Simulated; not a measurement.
# NbIr3: the cost of one run

Computed with an electronic-structure code (DFT PBEsol, scalar-relativistic, plane waves, PAW, unless a step's input says otherwise).

1 further run of the same task is left out (set aside as unsound or not needed).

## Step 1: Starting point

It takes space group Pm-3m (No. 221, cubic). Conventional cell: a = 3.890 Å, b = 3.890 Å, c = 3.890 Å, α = 90.00°, β = 90.00°, γ = 90.00°. Nb (site symmetry m-3m) is surrounded by 12 Ir at 2.75 Å. Ir (site symmetry 4/mmm) is surrounded by 4 Nb at 2.75 Å and 8 Ir at 2.75 Å.

Structure file:

```
CELL_PARAMETERS angstrom
3.89000 0.00000 0.00000
0.00000 3.89000 0.00000
0.00000 0.00000 3.89000
ATOMIC_POSITIONS crystal
Nb 0.00000 0.00000 0.00000
Ir 0.00000 0.50000 0.50000
Ir 0.50000 0.00000 0.50000
Ir 0.50000 0.50000 0.00000
```

The structure comes from the Crystallography Open Database.

## Step 2: Functional and cell changed: r2SCAN

The change: strain xx, yy, zz, yz, xz, xy = -2.8, -2.8, -2.8, +0.0, +0.0, +0.0 %.

The input, input.yaml:

```yaml
crystal:
  lattice:
    - [3.7825971, 0.0, 0.0]
    - [0.0, 3.7825971, 0.0]
    - [0.0, 0.0, 3.7825971]
  atoms:
    - { symbol: Nb, position: [0.0, 0.0, 0.0] }
    - { symbol: Ir, position: [0.0, 0.5, 0.5] }
    - { symbol: Ir, position: [0.5, 0.0, 0.5] }
    - { symbol: Ir, position: [0.5, 0.5, 0.0] }
basis:
  ecutwfc: 500
kpoints:
  mp_grid: { grid: [12, 12, 12] }
hamiltonian:
  xc: r2scan
scf:
  occupations: { method: gaussian, width: 0.1 }
output:
  forces: true
  stress: true
  eigenvalues: true
```

Command:

```bash
dft run input.yaml --threads 1 --pin off --max-ram 1331MiB --backend cpu --events-out ev --progress --plain --runs-dir out
```

What time and memory should one allow on 1 thread of an x86-64 CPU, shared host?

About 8.7 s, with a peak of 0.62 GiB.
